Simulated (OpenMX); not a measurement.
# HPbNO4 (Pmmn) in OpenMX: notebook, part 2 of 2

OpenMX 3.8.5.

## (6) Single point, PBE, 14.83 Å³/atom (volume scaled by 1.04)

Input file HPbNO4.dat:

```
System.CurrrentDirectory             ./
System.Name                          HPbNO4
DATA.PATH                            ./DFT_DATA13
level.of.stdout                      1
level.of.fileout                     0
Species.Number                       4
<Definition.of.Atomic.Species
  H   H5.0-s2                H_PBE13
  Pb  Pb8.0-s3p2d2           Pb_PBE13
  N   N6.0-s2p2              N_PBE13
  O   O6.0-s2p2              O_PBE13
Definition.of.Atomic.Species>

Atoms.Number                         14
Atoms.SpeciesAndCoordinates.Unit     FRAC
<Atoms.SpeciesAndCoordinates
    1  H     0.0000000000    0.5000000000    0.1931700000   0.500  0.500
    2  H     0.5000000000    0.0000000000    0.8068300000   0.500  0.500
    3  Pb    0.5000000000    0.5000000000    0.9525700000   7.000  7.000
    4  Pb    0.0000000000    0.0000000000    0.0474300000   7.000  7.000
    5  N     0.0000000000    0.0000000000    0.6365400000   2.500  2.500
    6  N     0.5000000000    0.5000000000    0.3634600000   2.500  2.500
    7  O     0.0000000000    0.5000000000    0.0586000000   3.000  3.000
    8  O     0.5000000000    0.0000000000    0.9414000000   3.000  3.000
    9  O     0.0000000000    0.1956900000    0.7299500000   3.000  3.000
   10  O     0.0000000000    0.8043100000    0.7299500000   3.000  3.000
   11  O     0.0000000000    0.0000000000    0.4675000000   3.000  3.000
   12  O     0.5000000000    0.6956900000    0.2700500000   3.000  3.000
   13  O     0.5000000000    0.3043100000    0.2700500000   3.000  3.000
   14  O     0.5000000000    0.5000000000    0.5325000000   3.000  3.000
Atoms.SpeciesAndCoordinates>

Atoms.UnitVectors.Unit               Ang
<Atoms.UnitVectors
     4.9893338789    0.0000000000    0.0000000000
     0.0000000000    5.6708558151    0.0000000000
     0.0000000000    0.0000000000    7.3387897468
Atoms.UnitVectors>

scf.XcType                           GGA-PBE
scf.SpinPolarization                 off
scf.ElectronicTemperature            580.226
scf.maxIter                          100
scf.EigenvalueSolver                 band
scf.Kgrid                            7 5 5
scf.Mixing.Type                      rmm-diisk
scf.Init.Mixing.Weight               0.05
scf.Min.Mixing.Weight                0.001
scf.Max.Mixing.Weight                0.3
scf.Mixing.History                   25
scf.Mixing.StartPulay                8
scf.criterion                        1.0e-8
MD.Type                              nomd
scf.Ngrid                            64 75 98
scf.energycutoff                     500.0
```

Potentials or basis: OpenMX 2013 PBE set, H5.0-s2, Pb8.0-s3p2d2, N6.0-s2p2, O6.0-s2p2, fixed grid of 64 × 75 × 98 points.

The run is started by

```
$ openmx HPbNO4.dat -nt 1 > HPbNO4.std
```

It took 4.7 min on 1 thread of Arm Neoverse V1, shared host; peak memory 2.4 GiB.

It converged, with:

```yaml
Free_energy: -7643.8043 eV
Largest_force: 4.872 eV/Å
Band_gap_on_the_k_mesh: 2.65 eV, indirect (least direct gap 2.74 eV)
Mulliken_charges: H +0.43; Pb +0.60; N +0.57; O -0.58, -0.35, -0.32 e
```

Caveat: the basis has few d functions beyond the semicore shells, which can make volumes several per cent too large; Mulliken charges move with the basis; spin-orbit coupling is left out, which as a rule narrows the gap of such compounds by several tenths of an eV; an odd mesh through Γ misses points on the zone boundary, where band edges often lie; the basis of atomic orbitals isn't converged, which shifts pressures, moduli and gaps; forces of over 1 eV/Å show positions far from the minimum, so gaps and moduli don't describe the material at rest.

## (7) Single point, PBE, 13.41 Å³/atom (volume scaled by 0.94)

HPbNO4.dat: that of step 6 with these lines changed.

```diff
@@ -34,5 +34,5 @@
 <Atoms.UnitVectors
-     4.9893338789    0.0000000000    0.0000000000
-     0.0000000000    5.6708558151    0.0000000000
-     0.0000000000    0.0000000000    7.3387897468
+     4.8240011800    0.0000000000    0.0000000000
+     0.0000000000    5.4829393677    0.0000000000
+     0.0000000000    0.0000000000    7.0956025909
 Atoms.UnitVectors>
```

The run is started by

```
$ openmx HPbNO4.dat -nt 1 > HPbNO4.std
```

Run time: 5.2 min. Hardware: 1 thread of Arm Neoverse V1, shared host; peak memory 2.6 GiB.

It converged, with:

```
Free energy            : -7642.2110 eV
Largest force          : 8.566 eV/Å
Band gap on the k mesh : 2.82 eV, indirect (least direct gap 2.84 eV)
Mulliken charges       : H +0.44; Pb +0.58; N +0.61; O -0.59, -0.36, -0.32 e
```

Caveat: the basis has few d functions beyond the semicore shells, which can make volumes several per cent too large; Mulliken charges move with the basis; spin-orbit coupling is left out, which as a rule narrows the gap of such compounds by several tenths of an eV; an odd mesh through Γ misses points on the zone boundary, where band edges often lie; the basis of atomic orbitals isn't converged, which shifts pressures, moduli and gaps; forces of over 1 eV/Å show positions far from the minimum, so gaps and moduli don't describe the material at rest.

## (8) Single point, PBE, 15.12 Å³/atom (volume scaled by 1.06)

HPbNO4.dat: that of step 7 with these lines changed.

```diff
@@ -34,5 +34,5 @@
 <Atoms.UnitVectors
-     4.8240011800    0.0000000000    0.0000000000
-     0.0000000000    5.4829393677    0.0000000000
-     0.0000000000    0.0000000000    7.0956025909
+     5.0211139324    0.0000000000    0.0000000000
+     0.0000000000    5.7069768897    0.0000000000
+     0.0000000000    0.0000000000    7.3855348908
 Atoms.UnitVectors>
```

The run is started by

```
$ openmx HPbNO4.dat -nt 1 > HPbNO4.std
```

It took 4.5 min on 1 thread of Arm Neoverse V1, shared host; peak memory 2.4 GiB.

Results (log left out):

```yaml
Free_energy: -7643.9620 eV
Largest_force: 4.258 eV/Å
Band_gap_on_the_k_mesh: 2.60 eV, indirect (least direct gap 2.71 eV)
Mulliken_charges: H +0.43; Pb +0.61; N +0.56; O -0.58, -0.35, -0.32 e
```

Caveat: the basis has few d functions beyond the semicore shells, which can make volumes several per cent too large; Mulliken charges move with the basis; spin-orbit coupling is left out, which as a rule narrows the gap of such compounds by several tenths of an eV; an odd mesh through Γ misses points on the zone boundary, where band edges often lie; the basis of atomic orbitals isn't converged, which shifts pressures, moduli and gaps; forces of over 1 eV/Å show positions far from the minimum, so gaps and moduli don't describe the material at rest.

## (9) Equation of state, PBE

Potentials or basis: OpenMX 2013 PBE set, H5.0-s2, Pb8.0-s3p2d2, N6.0-s2p2, O6.0-s2p2, fixed grid of 64 × 75 × 98 points.

No new run: the results of the series are fitted here.

It converged, with:

* Equilibrium volume: 16.21 Å³/atom (rough: see the caveat)
* Bulk modulus at fixed shape and positions: 67 GPa (rough)

Energy against volume, from the lowest point:
```tsv
volume (Å³/atom)	energy (meV/atom)
13.405	125.07
13.691	93.29
13.976	66.47
14.261	44.14
14.546	25.86
14.832	11.26
15.117	0.00
```

Caveat: the basis has few d functions beyond the semicore shells, which can make volumes several per cent too large; the minimum lies near or beyond the end of the volumes run; volumes in these bases differ from converged ones by about 1 %, for some elements by several; the cell was scaled at fixed shape and fractional positions, which overstates the stiffness of a crystal with free parameters, most of all of layers and chains; the basis of atomic orbitals isn't converged, which shifts pressures, moduli and gaps. The run has no spin-orbit coupling, so splittings on Pb are missing.

## (10) For comparison

An earlier run on the cell as given: functional PBE; potentials or basis OpenMX 2013 PBE set, H6.0-s2p1, Pb8.0-s3p2d2f1, N6.0-s2p2d1, O6.0-s2p2d1, grid cutoff 500 Ry; k mesh 7 × 5 × 5; occupations fermi-dirac, width 0.05 eV; no spin polarisation.

- Pressure: 2.1 GPa
- Largest force: 1.380 eV/Å
- Band gap on the k mesh: 2.77 eV, indirect (least direct gap 2.94 eV)
- Mulliken charges: H +0.27; Pb +0.68; N +0.65; O -0.55, -0.35, -0.34 e
